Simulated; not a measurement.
**Magnesium, fcc: HSE06 at the PBE geometry**

Aim: see what exact exchange does to the levels, and what it costs. Spin polarisation is left out. The cell comes from an earlier PBE relaxation. Exact exchange is dear, so the k-mesh is coarse, and PBE is run on the same mesh for comparison.

Program: the unnamed code. Level of theory: DFT, plane waves (420 eV) with PBE-made PAW files, scalar-relativistic; functionals as named at each step. These are calculated values, not measurements.

## 1. The system as given

The structure is cubic, space group Fm-3m (No. 225). The conventional cell has a = 4.525 Å, b = 4.525 Å, c = 4.525 Å, α = 90.00°, β = 90.00°, γ = 90.00°. Mg (site symmetry m-3m) has 12 Mg at 3.20 Å as nearest neighbours.

Coordinates:

```
CELL_PARAMETERS angstrom
0.00000 2.26231 2.26231
2.26231 0.00000 2.26231
2.26231 2.26231 0.00000
ATOMIC_POSITIONS crystal
Mg 0.00000 0.00000 0.00000
```

## 2. PBE on the coarse mesh

The run with PBE.

input.yaml reads:

```yaml
crystal:
  lattice:
    - [0.0, 2.2623124469, 2.2623124469]
    - [2.2623124469, 0.0, 2.2623124469]
    - [2.2623124469, 2.2623124469, 0.0]
  atoms:
    - { symbol: Mg, position: [0.0, 0.0, 0.0] }
hamiltonian:
  xc: pbe
  pseudopotentials:
    kind: paw
    paw:
      Mg: "pseudopotentials/Mg.paw"
basis:
  ecutwfc: 420
  fft_grid_basis: typed
kpoints:
  mp_grid: { grid: [6, 6, 6], shift: [0, 0, 0] }
magnetization:
  spin_polarized: false
scf:
  occupations: { method: fermi_dirac, width: 0.1 }
```

The run is started by

```console
$ dft run input.yaml --threads 4 --pin off --max-ram 8192MiB --backend cpu --events-out ev --progress --plain --runs-dir out
```

Standard output:

```text
Warning: RAYON_NUM_THREADS=4 ignored (pool sized by the plan → 4); use --threads N
Engine: dft, aarch64-unknown-linux-gnu
Pseudopotentials: kind: paw
Pseudopotential: Mg, paw, valence charge 10, recommended cutoff 420 eV (normal), <dir>
Functional definition: PBE
  parameter kappa = 0.804
  parameter beta = 0.06672455060314922
  exchange = pbe_x(kappa = kappa, mu = beta*pi^2/3)
  correlation = pbe_c(beta = beta)
Crystal: 1 atoms, lattice volume = 23.157 Å³
Basis set: ecut = 420 eV, 459 PW (Γ)
Bands: 9, of which v1, the nominal top of the filled ones, is band 5 counted from 1 (4 counted from 0)
Symmetry: 48 space group operations
Space group: Fm-3m (ITA 225), of the structure as read, at distance tolerance 2.9e-5 Å
k-points: 16 of 216
Non-local potential: Mg, projectors of the file, l = 0: 3, l = 1: 2, l = 2: 1
PAW form: soft (Blöchl's): semilocal exchange-correlation on the pseudo side does not see the compensation charge
PAW one-centre angular grid: Mg, 110 points (default); XC on 64 Gauss nodes
Initial density: superposition of atomic densities (neutral atoms: chi_scale 0, normalization atom), corrected by the library's trained network
Initial wavefunctions: pseudopotential atomic-orbital guess
Functional: x = pbe(κ = 0.804, μ = 0.2195149727645171), c = pbe(β = 0.06672455060314922)
SCF iter   1: F=—  HF=-1923.735338 eV  |F-HF|=—  |Δ(HF+E_count)|=         —  Δρ=1.12e-3  dr2=3.76e-4  ethr=1.77e-3  ⟨swp⟩=5.8  Hψ=1022  notcnv=0
preconditioner: auto → none  [insulator: Δε(μ)=0.439 eV  Ē_g=9.856 eV  σ=0.100 eV  W_gap=0.75  n_scr=0 (ndim 8)  ℏωp=10.9 eV  f_vac=0.000  D(μ)=0.81/eV (n_scr^D=8)  ε∞_Penn≈2.2]
SCF iter   2: F=—  HF=-1923.735501 eV  |F-HF|=—  |Δ(HF+E_count)|=   1.64e-4  Δρ=5.95e-4  dr2=1.07e-4  ethr=3.76e-6  ⟨swp⟩=1.9  Hψ=299  notcnv=0
SCF iter   3: F=—  HF=-1923.735515 eV  |F-HF|=—  |Δ(HF+E_count)|=   1.38e-5  Δρ=1.41e-4  dr2=1.91e-6  ethr=1.07e-6  ⟨swp⟩=1.3  Hψ=160  notcnv=0
SCF iter   4: F=—  HF=-1923.735514 eV  |F-HF|=—  |Δ(HF+E_count)|=   1.19e-6  Δρ=4.49e-5  dr2=2.14e-7  ethr=1.91e-8  ⟨swp⟩=2.0  Hψ=218  notcnv=0
iter 5 did not close the SCF: its close was put off for the readings that it lacked (scf_convergence_deferred on its scf_iter line)
SCF iter   5: F=-1923.735514 eV  HF=-1923.735514 eV  |F-HF|=2.30e-10  |Δ(HF+E_count)|=   2.13e-7  Δρ=1.54e-6  dr2=2.27e-10  ethr=2.14e-9  ⟨swp⟩=2.0  Hψ=224  notcnv=0
SCF iter   6: F=-1923.735514 eV  HF=-1923.735514 eV  |F-HF|=7.09e-11  |Δ(HF+E_count)|=  4.17e-10  Δρ=6.28e-7  dr2=4.16e-11  ethr=2.27e-12  ⟨swp⟩=1.0  Hψ=372  notcnv=0
SCF 1 converged in 6 iterations: F = -1923.735514 eV  dr2 = 4.16e-11
SCF converged after 6 iterations
Free energy (F): -1923.735514 eV
Harris-Foulkes:  -1923.735514 eV  (|F-HF|=7.09e-11)
Internal energy: -1923.708370 eV  (E = F + TS)
E sigma→0 (E₀):  -1923.721942 eV
Entropy (-TS):   -0.027143 eV (-27.143 meV/atom)
Fermi energy:    5.678088 eV
--- Per-component energies (eV) ---
  E_band       = -358.368915
  E_kinetic    = 74.844536
  E_local      = -1623.477813  (includes V_loc(G=0)·N_el)
  E_nonlocal   = 95.627104
  E_hartree    = 579.764625
  E_xc         = -28.363323
  E_vxc        = -36.586495  (∫ρ·V_xc dr)
  E_paw        = -292.535961  (= ΣΔE_a)
  E_vpaw       = -28.305714  (= ΣTr[D̂ρ^β])
  E_aug_tail   = -0.000004  (compensation charges beyond the density's cutoff)
  E_ewald      = -729.567533
  E_smearing   = -0.027143  (= −TS)
  E_closure    = -0.000000  (closes the sum)
  Σ components = -1923.735514   (vs F -1923.735514, Δ=0.00e0)
```

It took 0.23 s on 4 threads of Arm Neoverse V1, shared host; peak memory 0.23 GiB.

## 3. HSE06, coarse mesh

The run with HSE06.

input.yaml, as its differences from that of step 2:

```diff
@@ -8,3 +8,3 @@
 hamiltonian:
-  xc: pbe
+  xc: hse06
   pseudopotentials:
@@ -22 +22,6 @@
   occupations: { method: fermi_dirac, width: 0.1 }
+output:
+  write_density: true
+  write_potential: true
+  elf: true
+  volumetric_format: npy
```

The run is started by

```console
$ dft run input.yaml --threads 4 --pin off --max-ram 8192MiB --backend cpu --events-out ev --progress --plain --runs-dir out
```

Standard output:

```text
Warning: RAYON_NUM_THREADS=4 ignored (pool sized by the plan → 4); use --threads N
[... 3 set-up lines as earlier in the session ...]
Functional definition: HSE06
  parameter a = 0.25
  parameter omega = 0.11/bohr
  exchange = pbe_x - a*pbe_x_sr(omega) + a*exact_x_sr(omega)
  correlation = pbe_c
Crystal: 1 atoms, lattice volume = 23.157 Å³
Basis set: ecut = 420 eV, 459 PW (Γ)
Bands: 9, of which v1, the nominal top of the filled ones, is band 5 counted from 1 (4 counted from 0)
[... 2 set-up lines as earlier in the session ...]
k-points: 16 of 216
[... 2 set-up lines as earlier in the session ...]
PAW frozen core: Mg, regenerated for the run's functional, and the local potential with it (the file was generated under x = pbe(κ = 0.804, μ = 0.2195149727645171), c = pbe(β = 0.06672455060314922))
PAW one-centre angular grid: Mg, 110 points (default); XC on 96 Gauss nodes
[... 2 set-up lines as earlier in the session ...]
Functional: x = pbe(κ = 0.804, μ = 0.2195149727645171), c = pbe(β = 0.06672455060314922), warm-up for x = pbe(κ = 0.804, μ = 0.2195149727645171) + 0.25 (exact − pbe) at short range (hse, ω = 0.20786987370883472 Å⁻¹), c = pbe(β = 0.06672455060314922); HSE06 as pw.x's `hse` composes it (authors' and Libxc's form: `xc: wpbeh`)
SCF iter   1: F=—  HF=-1923.734642 eV  |F-HF|=—  |Δ(HF+E_count)|=         —  Δρ=1.16e-3  dr2=4.11e-4  ethr=1.77e-3  ⟨swp⟩=8.5  Hψ=736  notcnv=0
preconditioner: auto → none  [insulator: Δε(μ)=0.439 eV  Ē_g=9.862 eV  σ=0.100 eV  W_gap=0.75  n_scr=0 (ndim 8)  ℏωp=10.9 eV  f_vac=0.000  D(μ)=0.81/eV (n_scr^D=8)]
SCF iter   2: F=—  HF=-1923.734690 eV  |F-HF|=—  |Δ(HF+E_count)|=   4.79e-5  Δρ=5.79e-4  dr2=9.97e-5  ethr=4.11e-6  ⟨swp⟩=3.1  Hψ=268  notcnv=0  defer=2
iter 3 solved again at ethr=3.88e-9 eV; its pass at ethr=9.97e-7 eV (dr2=3.88e-7 eV) is discarded
SCF iter   3: F=—  HF=-1923.734702 eV  |F-HF|=—  |Δ(HF+E_count)|=   1.24e-5  Δρ=5.98e-5  dr2=2.77e-7  ethr=3.88e-9  ⟨swp⟩=4.0  Hψ=592  notcnv=0
eigensolver tolerance schedule: the retry pair's looser diagonalisation over-reported the residual by 0.40 of it (diagonalisation noise at 0.40 of the residual, at the tolerance the schedule requests for it); recorded, not acted on — ethr = c·dr2/N_el stays at c = 1.0e-1
SCF iter   4: F=—  HF=-1923.734702 eV  |F-HF|=—  |Δ(HF+E_count)|=   3.83e-7  Δρ=1.15e-5  dr2=7.66e-9  ethr=2.77e-9  ⟨swp⟩=3.0  Hψ=299  notcnv=0
SCF iter   5: F=-1923.734702 eV  HF=-1923.734702 eV  |F-HF|=6.75e-10  |Δ(HF+E_count)|=   5.37e-9  Δρ=2.21e-6  dr2=4.65e-10  ethr=7.66e-11  ⟨swp⟩=3.0  Hψ=313  notcnv=0
SCF 1 converged in 5 iterations: F = -1923.734702 eV  dr2 = 4.65e-10
Initial density: handed on by an earlier stage of this run
Initial wavefunctions: those handed on with the density
Functional: x = pbe(κ = 0.804, μ = 0.2195149727645171) + 0.25 (exact − pbe) at short range (hse, ω = 0.20786987370883472 Å⁻¹), c = pbe(β = 0.06672455060314922); HSE06 as pw.x's `hse` composes it (authors' and Libxc's form: `xc: wpbeh`)
Exchange kernel: α = 0.2500, screened, ω = 0.2079 Å⁻¹, Wigner–Seitz truncation, v(0) = 1042.5460 eV·Å³, q-mesh 6×6×6, nearest image of the exchange supercell L = 19.20 Å, pair-density grid 12×12×12, without the augmentation charges, whose exchange is taken in its separable form by FFT convolution over the k-point mesh (sized by the pseudopotential files, 18×18×18 at the most), smooth part of the exact exchange by density-matrix convolution
Frozen-core exchange: fock
iter 1 solved again at ethr=1.24e-5 eV; its pass at ethr=1.00e-1 eV (dr2=1.24e-3 eV) is discarded
SCF iter   1: F=—  HF=-1923.994283 eV  |F-HF|=—  |Δ(HF+E_count)|=         —  Δρ=4.00e-3  dr2=1.45e-3  ethr=1.24e-5  ⟨swp⟩=3.9  Hψ=710  notcnv=0
preconditioner: auto → none  [insulator: Δε(μ)=0.590 eV  Ē_g=10.888 eV  σ=0.100 eV  W_gap=0.82  n_scr=0 (ndim 8)  ℏωp=10.9 eV  f_vac=0.000  D(μ)=0.68/eV (n_scr^D=0)]
SCF iter   2: F=—  HF=-1923.992688 eV  |F-HF|=—  |Δ(HF+E_count)|=   1.60e-3  Δρ=1.11e-3  dr2=2.61e-4  ethr=1.24e-5  ⟨swp⟩=3.0  Hψ=292  notcnv=0
SCF iter   3: F=—  HF=-1923.992589 eV  |F-HF|=—  |Δ(HF+E_count)|=   9.86e-5  Δρ=1.41e-4  dr2=1.05e-4  ethr=1.29e-6  ⟨swp⟩=3.0  Hψ=292  notcnv=0
SCF iter   4: F=—  HF=-1923.993578 eV  |F-HF|=—  |Δ(HF+E_count)|=   9.89e-4  Δρ=3.33e-4  dr2=1.35e-5  ethr=4.47e-8  ⟨swp⟩=4.1  Hψ=440  notcnv=0
SCF iter   5: F=—  HF=-1923.993567 eV  |F-HF|=—  |Δ(HF+E_count)|=   1.11e-5  Δρ=1.14e-5  dr2=1.53e-6  ethr=4.47e-8  ⟨swp⟩=3.0  Hψ=297  notcnv=0
SCF iter   6: F=-1923.993578 eV  HF=-1923.993578 eV  |F-HF|=1.31e-7  |Δ(HF+E_count)|=   1.12e-5  Δρ=3.23e-5  dr2=2.33e-7  ethr=1.67e-10  ⟨swp⟩=4.1  Hψ=510  notcnv=0
SCF 2 stopped early in 6 iterations: F = -1923.993578 eV  dr2 = 2.33e-7
hybrid outer 1: dexx = +1.007e-3 eV, tail = 1.72e-5 eV
Exchange kernel: α = 0.2500, screened, ω = 0.2079 Å⁻¹, Wigner–Seitz truncation, v(0) = 1042.5460 eV·Å³, q-mesh 6×6×6, nearest image of the exchange supercell L = 19.20 Å, pair-density grid 12×12×12, without the augmentation charges, whose exchange is taken in its separable form by FFT convolution over the k-point mesh (sized by the pseudopotential files, 18×18×18 at the most), smooth part of the exact exchange by density-matrix convolution
Frozen-core exchange: fock
SCF iter   1: F=—  HF=-1923.993487 eV  |F-HF|=—  |Δ(HF+E_count)|=         —  Δρ=3.48e-5  dr2=1.57e-7  ethr=8.59e-7  ⟨swp⟩=2.2  Hψ=291  notcnv=0
preconditioner: auto → none  [insulator: Δε(μ)=0.603 eV  Ē_g=10.891 eV  σ=0.100 eV  W_gap=0.82  n_scr=0 (ndim 8)  ℏωp=10.9 eV  f_vac=0.000  D(μ)=0.67/eV (n_scr^D=0)]
iter 2 solved again at ethr=1.49e-11 eV; its pass at ethr=1.38e-9 eV (dr2=1.49e-9 eV) is discarded
SCF iter   2: F=-1923.993487 eV  HF=-1923.993487 eV  |F-HF|=1.60e-9  |Δ(HF+E_count)|=   6.92e-8  Δρ=5.14e-6  dr2=1.38e-8  ethr=1.49e-11  ⟨swp⟩=2.8  Hψ=615  notcnv=0  defer=9
SCF 3 converged in 2 iterations: F = -1923.993487 eV  dr2 = 1.38e-8
hybrid outer 2: dexx = +5.372e-8 eV, tail = 3.69e-8 eV, Δε = 1.39e-3 eV (about 1.39e-4 eV left of the loop's levels)
hybrid SCF converged: 2 outer / 8 inner (+5 warm-up), last move |dexx| = 5.37e-8 eV, tail = 3.69e-8 eV
Stability not checked: this state was not tested for a lower state beside it, because the functional holds exact exchange (a hybrid, or Hartree-Fock), whose exchange loop this test does not read (fock_operator; see scf.lower_state_search)
Free energy (F): -1923.993487 eV
Frozen-core exchange: fock
Harris-Foulkes:  -1923.993487 eV  (|F-HF|=1.60e-9)
Internal energy: -1923.970762 eV  (E = F + TS)
E sigma→0 (E₀):  -1923.982125 eV
Entropy (-TS):   -0.022725 eV (-22.725 meV/atom)
Fermi energy:    5.753099 eV
--- Per-component energies (eV) ---
  E_band       = -392.204567
  E_kinetic    = 74.830903
  E_local      = -1623.874943  (includes V_loc(G=0)·N_el)
  E_nonlocal   = 94.948883
  E_hartree    = 580.411319
  E_xc         = -23.354768
  E_vxc        = -29.710840  (∫ρ·V_xc dr)
  E_exx        = -50.892252  (= α·E_x^exact, valence–valence)
  E_paw        = -246.437487  (= ΣΔE_a)
  E_vpaw       = 32.563747  (= ΣTr[D̂ρ^β])
  E_aug_tail   = -0.000004  (compensation charges beyond the density's cutoff)
  E_ewald      = -729.567533
  E_core_change = -0.034881  (= ΣΔE_core)
  E_smearing   = -0.022725  (= −TS)
  E_closure    = -0.000000  (closes the sum)
  Σ components = -1923.993487   (vs F -1923.993487, Δ=0.00e0)
--- Band table (eV; the first three rows and the last of 16) ---
  k-point 0: bands = ["-75.9870", "-40.8539", "-40.8539", "-40.8539", "-2.4026", "18.6930", "18.6930"]
  k-point 1: bands = ["-75.9863", "-40.8616", "-40.8550", "-40.8550", "-1.6957", "13.7480", "17.8596"]
  k-point 2: bands = ["-75.9847", "-40.8770", "-40.8571", "-40.8571", "0.4146", "8.4499", "17.3765"]
  k-point 15: bands = ["-75.9831", "-40.8782", "-40.8693", "-40.8651", "6.1585", "7.2589", "8.6371"]
  guard bands above this table: 2 of the run's 9 bands. The solve was not asked for them (output.publish_guard_bands: true or output.eigenvalues: true publishes all)
```

Wall time 1.8 s (4 threads of Arm Neoverse V1, shared host); peak memory 0.47 GiB.

Axes a, b and c in the maps are those of this run's conventional cell (a, b, c = 4.525, 4.525, 4.525 Å).

Density in a lattice plane of the grid's cell (edges 4.52 and 4.52 Å, at 0.000 of the third edge), which holds Mg.

Ten even steps from ' ' (0.08 e/Å³) to '@' (31.48 e/Å³):
```
**++::                                      ::++
::..                                          ..
                                                
                                                
                                                
                                                
                                                
                      ..::..                    
                    ::++**++::                  
                  ..--##@@##--..                
                    ::++**++::                  
                      ..::..                    
                                                
                                                
                                                
                                                
                                                
::..                                          ..
**++::                                      ::++
@@##--..                                  ..--##
```
Columns run along the first of these edges and rows up along the second, over one cell in 24 and 20 even steps from the bottom left corner. Atoms in the plane (fractional): Mg at (0.00, 0.00), Mg at (0.50, 0.50).

ELF in the same plane.

Ten even steps from '0' (0.07) to '9' (0.55):
```
457510268988888986201575
776200479998889997400257
431003699998889999630013
000136999877677899963100
223579997532223579997532
677899963100000136999877
889999630013431003699998
889997400267775200479998
888986201575457510268988
888886202663236620268888
888986201575457510268988
889997400257776200479998
889999630013431003699998
677899963100000136999877
223579997532223579997532
000136999877677899963100
431003699998889999630013
775200479998889997400267
457510268988888986201575
236620268888888886202663
```
Columns run along the first of these edges and rows up along the second, over one cell in 24 and 20 even steps from the bottom left corner. Atoms in the plane (fractional): Mg at (0.00, 0.00), Mg at (0.50, 0.50).

Both are smooth fields of the valence electrons: close to the nuclei they are not physical.

The highest ELF values outside the cores: 0.61 between the atoms, 1.9 Å from Mg.

## 4. The functionals compared

| functional | gap on the mesh | Fermi energy (eV) | SCF cycles | exchange loops | CPU time |
| --- | --- | --- | --- | --- | --- |
| PBE | none (levels filled in part) | 5.678 | 6 | - | 0.45 s |
| HSE06 | none (levels filled in part) | 5.753 | 13 | 2 | 4.6 s |

## 5. Summary of results

| quantity | value |
| --- | --- |
| PBE: gap | none (levels filled in part) |
| HSE06: gap | none (levels filled in part) |
| HSE06: SCF cycles, exchange loops | 13, 2 |
| HSE06: CPU time over that of PBE | 10 |
| HSE06: relative to hcp | +16 meV/atom |

In words: Both PBE and HSE06 leave levels filled in part. The hybrid took 10 times as much CPU time as PBE on the same settings. HSE06 needed 2 outer loops of the exchange operator. To compare with dense-mesh energies, the change of PBE from this mesh and smearing to its dense run (-68.0 meV/atom, from a run not shown) is added. Under HSE06 it lies 16 meV/atom above hcp (computed apart in the same way); on such meshes a few tens of meV are uncertain for metals. The total energies in the logs cannot be compared from one functional to another.
